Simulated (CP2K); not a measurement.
**GeH3 (SMILES [GeH3]): PM6**

Aim: the vertical doublet–quartet gap of GeH3 at PM6, from 2 runs. 

Program for the calculation: CP2K 2026.2.

5 further runs of the same task are left out: 5 set aside as unsound or not needed.

### 1 The molecule

GeH3 has 4 atoms, charge 0, and is taken as a doublet. As SMILES, `[GeH3]`. The coordinates come from a PBE0-D4/def2-TZVP relaxation.

Bond lengths: Ge1–H2 1.539 Å, Ge1–H3 1.539 Å, Ge1–H4 1.539 Å. Angles: H2–Ge1–H3 111.1°, H2–Ge1–H4 111.1°, H3–Ge1–H4 111.1°.

### 2 The energy at PM6

Contents of molecule.xyz:

```xyz
4

Ge     0.214600    -0.125900    -0.249400
H      1.055000     0.109600     1.018300
H     -0.882800    -1.175900    -0.000100
H     -0.386800     1.192200    -0.768800
```

Contents of gas.inp:

```
&GLOBAL
    PROJECT gas
    RUN_TYPE ENERGY
    PRINT_LEVEL MEDIUM
&END GLOBAL

&FORCE_EVAL
    METHOD QUICKSTEP
    &DFT
        MULTIPLICITY 2
        SPIN_POLARIZED T
        ! Quickstep
        &QS
            METHOD PM6
            EPS_DEFAULT 1.0E-10
            &SE
                &COULOMB
                    CUTOFF [angstrom] 50
                    RC_RANGE [angstrom] 0
                &END COULOMB
                &EXCHANGE
                    CUTOFF [angstrom] 50
                    RC_RANGE [angstrom] 0
                &END EXCHANGE
            &END SE
        &END QS
        &POISSON
            PERIODIC NONE
            POISSON_SOLVER ANALYTIC
        &END POISSON
        &SCF
            SCF_GUESS ATOMIC
            EPS_SCF 1.0E-07
            MAX_SCF 100
            &DIAGONALIZATION
                ALGORITHM STANDARD
            &END DIAGONALIZATION
            &MIXING
                METHOD DIRECT_P_MIXING
                ALPHA 0.4
            &END MIXING
        &END SCF
        ! extra output
        &PRINT
            &MOMENTS
                PERIODIC F
                REFERENCE COM
                MAX_MOMENT 1
            &END MOMENTS
            &MO ON
                ENERGIES T
                OCCUPATION_NUMBERS T
                NDIGITS 6
                &EACH
                    QS_SCF 0
                &END EACH
                ADD_LAST NUMERIC
            &END MO
            &HIRSHFELD OFF
            &END HIRSHFELD
        &END PRINT
    &END DFT
    ! atoms, cell and kinds
    &SUBSYS
        &CELL
            ABC 13.9 14.4 13.8
            PERIODIC NONE
        &END CELL
        &TOPOLOGY
            COORD_FILE_NAME molecule.xyz
            COORD_FILE_FORMAT XYZ
            &CENTER_COORDINATES
            &END CENTER_COORDINATES
        &END TOPOLOGY
    &END SUBSYS
&END FORCE_EVAL
```

Launch:

```bash
OMP_NUM_THREADS=1 cp2k.psmp -i gas.inp -o gas.out
```

Standard output:

```text
CP2K| version string:                                       CP2K version 2026.2
[...]
 GLOBAL| Method name                                                        CP2K
[...]
 GLOBAL| Run type                                                         ENERGY
[...]
                             - Atoms:                                          4
[...]
                             - Spherical basis functions:                      7
[...]
 Number of electrons:                                                          4
[...]
     1 P_Mix/Diag. 0.40E+00    0.0     0.36648608        -2.9065426934 -2.91E+00
[...]
    15 DIIS/Diag.  0.91E-07    0.0     0.00000007        -4.3787607252 -3.65E-13
  *** SCF run converged in    15 steps ***
  Core-core repulsion energy [eV]:                            106.96313325678685
  Core Hamiltonian energy [eV]:                              -173.02809316308029
  Two-electron integral energy [eV]:                         -106.17435800724668
  Electronic energy [eV]:                                    -226.11527216670365
  Total energy [eV]:                                         -119.15213890991679
  Atomic reference energy [eV]:                               121.07262916214546
  Heat of formation [kcal/mol]:                                44.28756083111050
[...]
 SE_DIPOLE| Moment [Debye]          0.67133714      -0.39385229      -0.78019971
 SE_DIPOLE| Derivative [a.u.]       0.00000000       0.00000000       0.00000000
 ENERGY| Total FORCE_EVAL ( QS ) energy [hartree]             -4.378760725217888
[...]
```

Wall time 0.22 s (1 thread of Arm Neoverse V2, shared host).

### 3 The quartet at the same level

molecule.xyz is that of step 2.

Contents of calc.inp:

```
&GLOBAL
   PROJECT_NAME calc
   RUN_TYPE ENERGY
   PRINT_LEVEL MEDIUM
&END GLOBAL

&FORCE_EVAL
   METHOD QUICKSTEP
   &DFT
      MULTIPLICITY 4
      SPIN_POLARIZED T
      &QS
         METHOD PM6
         EPS_DEFAULT 1.0E-10
         &SE
            &COULOMB
               CUTOFF [angstrom] 50
               RC_RANGE [angstrom] 0
            &END COULOMB
            &EXCHANGE
               CUTOFF [angstrom] 50
               RC_RANGE [angstrom] 0
            &END EXCHANGE
         &END SE
      &END QS
      ! no periodic images
      &POISSON
         PERIODIC NONE
         POISSON_SOLVER ANALYTIC
      &END POISSON
      ! SCF settings
      &SCF
         SCF_GUESS ATOMIC
         EPS_SCF 1.0E-07
         MAX_SCF 100
         &DIAGONALIZATION
            ALGORITHM STANDARD
         &END DIAGONALIZATION
         &MIXING
            METHOD DIRECT_P_MIXING
            ALPHA 0.4
         &END MIXING
      &END SCF
      ! extra output
      &PRINT
         &MOMENTS
            PERIODIC F
            REFERENCE COM
            MAX_MOMENT 1
         &END MOMENTS
         &MO ON
            ENERGIES T
            OCCUPATION_NUMBERS T
            NDIGITS 6
            &EACH
               QS_SCF 0
            &END EACH
            ADD_LAST NUMERIC
         &END MO
         &HIRSHFELD OFF
         &END HIRSHFELD
      &END PRINT
   &END DFT
   &SUBSYS
      ! vacuum box
      &CELL
         ABC 13.9 14.4 13.8
         PERIODIC NONE
      &END CELL
      &TOPOLOGY
         COORD_FILE_NAME molecule.xyz
         COORD_FILE_FORMAT XYZ
         &CENTER_COORDINATES
         &END CENTER_COORDINATES
      &END TOPOLOGY
   &END SUBSYS
&END FORCE_EVAL
```

Launch:

```bash
OMP_NUM_THREADS=1 cp2k.psmp -i calc.inp -o calc.out
```

Standard output:

```text
CP2K| version string:                                       CP2K version 2026.2
[...]
 GLOBAL| Method name                                                        CP2K
[...]
 GLOBAL| Run type                                                         ENERGY
[...]
                             - Atoms:                                          4
[...]
                             - Spherical basis functions:                      7
[...]
 Number of electrons:                                                          5
[...]
     1 P_Mix/Diag. 0.40E+00    0.0     0.46357692        -2.9065426934 -2.91E+00
[...]
    37 DIIS/Diag.  0.69E-07    0.0     0.00000009        -4.1546084695 -1.24E-13
  *** SCF run converged in    37 steps ***
  Core-core repulsion energy [eV]:                            106.96313325678685
  Core Hamiltonian energy [eV]:                              -164.45877950274695
  Two-electron integral energy [eV]:                         -111.11399918027830
  Electronic energy [eV]:                                    -220.01577909288611
  Total energy [eV]:                                         -113.05264583609923
  Atomic reference energy [eV]:                               121.07262916214546
  Heat of formation [kcal/mol]:                               184.94522375449731
[...]
 SE_DIPOLE| Moment [Debye]         -0.47559559      -1.59540496      -0.58276752
 SE_DIPOLE| Derivative [a.u.]       0.00000000       0.00000000       0.00000000
 ENERGY| Total FORCE_EVAL ( QS ) energy [hartree]             -4.154608469457182
[...]
```

Wall time 0.24 s (1 thread of Arm Neoverse V2, shared host).

### 4 Summary of results

At PM6:

```
                                        quantity           value
                           doublet: total energy     -4.37876 Eh
                          doublet: dipole moment          1.10 D
     doublet: HOMO energy (highest over α and β)        -8.46 eV
                      doublet: heat of formation   44.3 kcal/mol
                           quartet: total energy     -4.15461 Eh
                          quartet: dipole moment          1.76 D
     quartet: HOMO energy (highest over α and β)        -5.73 eV
                      quartet: heat of formation  184.9 kcal/mol
vertical energy of the quartet above the doublet        6.099 eV
```

In words: At this shape the quartet lies 6.10 eV (141 kcal/mol) above the doublet.
